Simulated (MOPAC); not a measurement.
# A workflow on C2H3BF2 (SMILES BC=C(F)F)

Wanted: a geometry optimisation (singlet C2H3BF2, PM3), then vibrational wavenumbers (singlet C2H3BF2, PM3), then energy and one-electron properties (singlet C2H3BF2, PM3), then the excited states (singlet C2H3BF2, INDO/S(8 orbitals)), then the energy (doublet [C2H3BF2]+, PM3), then a geometry optimisation (doublet [C2H3BF2]+, PM3) of C2H3BF2. 

The results are computed with MOPAC 23.2.5.

4 further runs of the same task are left out: 2 that didn't finish, 2 set aside as unsound or not needed.

## 1. The structure to begin with

C2H3BF2 has 8 atoms, charge 0, and is taken as a singlet. As SMILES, `BC=C(F)F`. All atoms were displaced at random from a relaxed shape. The run starts from this shape.

Bond lengths: B1–C2 1.548 Å, C2–C3 1.278 Å, C3–F4 1.303 Å, C3–F5 1.395 Å, B1–H6 1.216 Å, B1–H7 1.190 Å, C2–H8 1.040 Å. Angles: B1–C2–C3 122.5°, C2–C3–F4 128.3°, C2–C3–F5 124.0°, F4–C3–F5 106.6°, B1–C2–H8 118.5°, C3–C2–H8 118.9°, C2–B1–H6 119.8°, C2–B1–H7 121.5°, H6–B1–H7 118.6°.

## 2. A structure relaxation at PM3 (run 1)

File mol.mop:

```
GNORM=0.5 EF PRECISE CYCLES=300 PM3 AUX(PRECISION=6) THREADS=1
C2H3BF2 optimise
BC=C(F)F
B     -1.055748     0.100707     0.845291
C     -0.189915     0.232464    -0.430584
C      1.001713    -0.223362    -0.501062
F      1.744019    -0.694469     0.460282
F      1.840044    -0.049385    -1.602410
H     -2.212031     0.477041     0.833425
H     -0.633113    -0.408627     1.834503
H     -0.619016     0.651978    -1.280080
```

Started as:

```console
$ mopac mol.mop
```

mol.out:

```text
MOPAC v23.2.5
PM3 CALCULATION RESULTS
[...]
 *  GNORM      - EXIT WHEN GRADIENT NORM DROPS BELOW 0.500
[...]
           Empirical Formula: C2 H3 B F2  =     8 atoms
      MOLECULAR POINT GROUP   :   Cs
[...]
 CYCLE:     1 TIME:   0.000 TIME LEFT:  2.00D  GRAD.:   244.551 HEAT: -41.35960
[...]
 CYCLE:    15 TIME:   0.000 TIME LEFT:  2.00D  GRAD.:     0.405 HEAT: -55.42020
[...]
     SCF FIELD WAS ACHIEVED
[...]
          FINAL HEAT OF FORMATION =        -55.42020 KCAL/MOL =    -231.87812 KJ/MOL
          COSMO AREA              =        106.56 SQUARE ANGSTROMS
          COSMO VOLUME            =         90.69 CUBIC ANGSTROMS
          GRADIENT NORM           =          0.40511          =       0.14323 PER ATOM
          IONIZATION POTENTIAL    =         11.401034 EV
          HOMO LUMO ENERGIES (EV) =        -11.401 -1.341
          NO. OF FILLED LEVELS    =         14
          MOLECULAR WEIGHT        =         75.8525         POINT GROUP:  Cs
[...]
                             CARTESIAN COORDINATES
   1    B       -1.060570618     0.096934925     0.813249867
   2    C       -0.250165294     0.238271028    -0.414568407
   3    C        1.041009764    -0.168214108    -0.491320592
   4    F        1.793274167    -0.723337761     0.449347640
   5    F        1.816157636    -0.077766468    -1.567691160
   6    H       -2.143040836     0.451380184     0.842897766
   7    H       -0.655637341    -0.365541687     1.773018234
   8    H       -0.687495941     0.685043164    -1.315312948
           Empirical Formula: C2 H3 B F2  =     8 atoms
      MOLECULAR POINT GROUP   :   Cs
[...]
              NET ATOMIC CHARGES AND DIPOLE CONTRIBUTIONS
  ATOM NO.   TYPE          CHARGE      No. of ELECS.   s-Pop       p-Pop
    1          B          -0.112877        3.1129     1.04002     2.07285
    2          C          -0.261991        4.2620     1.16400     3.09800
    3          C           0.325841        3.6742     1.18450     2.48966
    4          F          -0.069506        7.0695     1.75146     5.31805
    5          F          -0.083489        7.0835     1.75641     5.32708
    6          H           0.036169        0.9638     0.96383
    7          H           0.033117        0.9669     0.96688
    8          H           0.132737        0.8673     0.86726
 DIPOLE           X         Y         Z       TOTAL
 POINT-CHG.     0.277     0.114    -0.620     0.688
 HYBRID         0.141     0.072    -0.359     0.393
 SUM            0.418     0.186    -0.979     1.081
[...]
 * JOB ENDED NORMALLY *
[...]
```

Wall time 0.08 s (1 thread of Arm Neoverse N1, shared host).

Steps, from the record of the run:

```
step  energy from the first frame kept (eV)  largest force (eV/Å)
   0                                 0.0000                6.9955
   1                                -0.3956                3.5554
   2                                -0.4816                2.3306
   3                                -0.4973                2.3881
   4                                -0.5750                1.4015
   5                                -0.5943                0.9005
   6                                -0.5956                0.7751
   7                                -0.6059                0.2979
   8                                -0.6074                0.1620
   9                                -0.6082                0.1056
  10                                -0.6088                0.0714
  11                                -0.6094                0.0671
  12                                -0.6097                0.0276
  13                                -0.6097                0.0163
  14                                -0.6097                0.0092
```

After the run. Bond lengths: B1–C2 1.478 Å, C2–C3 1.356 Å, C3–F4 1.326 Å, C3–F5 1.330 Å, B1–H6 1.139 Å, B1–H7 1.140 Å, C2–H8 1.096 Å. Angles: B1–C2–C3 122.7°, C2–C3–F4 128.7°, C2–C3–F5 125.5°, F4–C3–F5 105.8°, B1–C2–H8 120.2°, C3–C2–H8 117.1°, C2–B1–H6 120.9°, C2–B1–H7 122.9°, H6–B1–H7 116.2°.

## 3. Vibrational wavenumbers at PM3 (run 2)

File calc.mop:

```
THERMO(250,350,50) FORCE PRECISE PM3 AUX(PRECISION=6) T=10M THREADS=1
C2H3BF2

B -1.060571 1 0.096935 1 0.813250 1
C -0.250165 1 0.238271 1 -0.414568 1
C 1.041010 1 -0.168214 1 -0.491321 1
F 1.793274 1 -0.723338 1 0.449348 1
F 1.816158 1 -0.077766 1 -1.567691 1
H -2.143041 1 0.451380 1 0.842898 1
H -0.655637 1 -0.365542 1 1.773018 1
H -0.687496 1 0.685043 1 -1.315313 1
```

Started as:

```console
$ mopac calc.mop
```

calc.out:

```text
MOPAC v23.2.5
PM3 CALCULATION RESULTS
[...]
           Empirical Formula: C2 H3 B F2  =     8 atoms
      MOLECULAR POINT GROUP   :   Cs
[...]
 DIPOLE           X         Y         Z       TOTAL
 POINT-CHG.     0.678    -0.121     0.001     0.688
 HYBRID         0.383    -0.088     0.001     0.393
 SUM            1.060    -0.209     0.003     1.081
          GRADIENT NORM =   0.40477
[...]
          ZERO POINT ENERGY      30.706 KCAL/MOL
[...]
 FREQUENCY           183.74         B 1 -- H 6         +51.0% (228.7%)      0.0%
[...]
 FREQUENCY           191.77         B 1 -- C 2         +46.1% (217.3%)      0.0%
[...]
 FREQUENCY          1857.74         C 2 -- C 3         +39.6% ( 93.9%)    100.0%
[...]
 FREQUENCY          2654.29         B 1 -- H 7         +57.5% ( 75.7%)     95.4%
[...]
 FREQUENCY          2680.69         B 1 -- H 6         +56.8% ( 77.1%)     98.4%
[...]
 FREQUENCY          3053.64         C 2 -- H 8         +97.4% (100.0%)    100.0%
[...]
   TEMP. (K)   PARTITION FUNCTION   H.O.F.    ENTHALPY  HEAT CAPACITY ENTROPY
                                   KCAL/MOL   CAL/MOLE    CAL/K/MOL  CAL/K/MOL
 298.00  VIB.     0.5283D+01                  1543.8842    11.4077     8.4886
         ROT.     0.7869D+05                   888.2803     2.9808    25.3830
         INT.     0.4157D+06                  2432.1645    14.3885    33.8716
         TRA.     0.6387D+27                  1480.4672     4.9680    38.8919
         TOT.                      -55.420    3912.6316    19.3565    72.7635
 250.00  VIB.     0.3499D+01                  1043.6672     9.4238     6.6634
         ROT.     0.6046D+05                   745.2016     2.9808    24.8595
[...]
           FORCE CONSTANT IN CARTESIAN COORDINATES (Millidynes/A)
    ATOM   CHEMICAL       X               Y               Z
   NUMBER   SYMBOL  FORCE CONSTANT  FORCE CONSTANT  FORCE CONSTANT
      1       B        7.053116        6.148184        1.863904
      2       C       10.131671       11.972295        1.820911
      3       C       14.098797       16.031447        2.463052
      4       F        2.390648        9.685443        0.293357
      5       F       10.711153        1.271818        0.294169
      6       H        1.482712        2.912919        0.220961
      7       H        1.609879        2.791448        0.220470
      8       H        1.805288        4.018216        0.346668
[...]
 * JOB ENDED NORMALLY *
[...]
```

Wall time 0.28 s (1 thread of Arm Neoverse N1, shared host).

## 4. The charge distribution at PM3 (run 3)

File run.mop:

```
pm3 charge=0 vectors super 1scf esp aux(precision=6) threads=1
C2H3BF2 charge 0
BC=C(F)F
B     -1.060571 1     0.096935 1     0.813250 1
C     -0.250165 1     0.238271 1    -0.414568 1
C      1.041010 1    -0.168214 1    -0.491321 1
F      1.793274 1    -0.723338 1     0.449348 1
F      1.816158 1    -0.077766 1    -1.567691 1
H     -2.143041 1     0.451380 1     0.842898 1
H     -0.655637 1    -0.365542 1     1.773018 1
H     -0.687496 1     0.685043 1    -1.315313 1
```

Started as:

```console
$ mopac run.mop
```

run.out:

```text
MOPAC v23.2.5
PM3 CALCULATION RESULTS
[...]
           Empirical Formula: C2 H3 B F2  =     8 atoms
      MOLECULAR POINT GROUP   :   Cs
[...]
     SCF FIELD WAS ACHIEVED
[...]
          FINAL HEAT OF FORMATION =        -55.42021 KCAL/MOL =    -231.87815 KJ/MOL
          COSMO AREA              =        106.56 SQUARE ANGSTROMS
          COSMO VOLUME            =         90.69 CUBIC ANGSTROMS
          IONIZATION POTENTIAL    =         11.401027 EV
          HOMO LUMO ENERGIES (EV) =        -11.401 -1.341
          NO. OF FILLED LEVELS    =         14
          MOLECULAR WEIGHT        =         75.8525         POINT GROUP:  Cs
[...]
                             CARTESIAN COORDINATES
   1    B       -1.060571000     0.096935000     0.813250000
   2    C       -0.250165000     0.238271000    -0.414568000
   3    C        1.041010000    -0.168214000    -0.491321000
   4    F        1.793274000    -0.723338000     0.449348000
   5    F        1.816158000    -0.077766000    -1.567691000
   6    H       -2.143041000     0.451380000     0.842898000
   7    H       -0.655637000    -0.365542000     1.773018000
   8    H       -0.687496000     0.685043000    -1.315313000
           Empirical Formula: C2 H3 B F2  =     8 atoms
      MOLECULAR POINT GROUP   :   Cs
[...]
              NET ATOMIC CHARGES AND DIPOLE CONTRIBUTIONS
  ATOM NO.   TYPE          CHARGE      No. of ELECS.   s-Pop       p-Pop
    1          B          -0.112883        3.1129     1.04002     2.07286
    2          C          -0.261976        4.2620     1.16399     3.09799
    3          C           0.325827        3.6742     1.18450     2.48968
    4          F          -0.069505        7.0695     1.75146     5.31804
    5          F          -0.083488        7.0835     1.75641     5.32708
    6          H           0.036168        0.9638     0.96383
    7          H           0.033117        0.9669     0.96688
    8          H           0.132739        0.8673     0.86726
 DIPOLE           X         Y         Z       TOTAL
 POINT-CHG.     0.277     0.114    -0.620     0.688
 HYBRID         0.140     0.072    -0.359     0.393
 SUM            0.418     0.186    -0.979     1.081
[...]
 * JOB ENDED NORMALLY *
[...]
```

Wall time 0.1 s (1 thread of Arm Neoverse N1, shared host).

Atomic charges (e):

```
atom  program's own     ESP
  B1         -0.113  +0.577
  C2         -0.262  -0.532
  C3         +0.326  +0.467
  F4         -0.070  -0.117
  F5         -0.083  -0.130
  H6         +0.036  -0.219
  H7         +0.033  -0.233
  H8         +0.133  +0.186
```

(Part 1 of 2 ends here.)
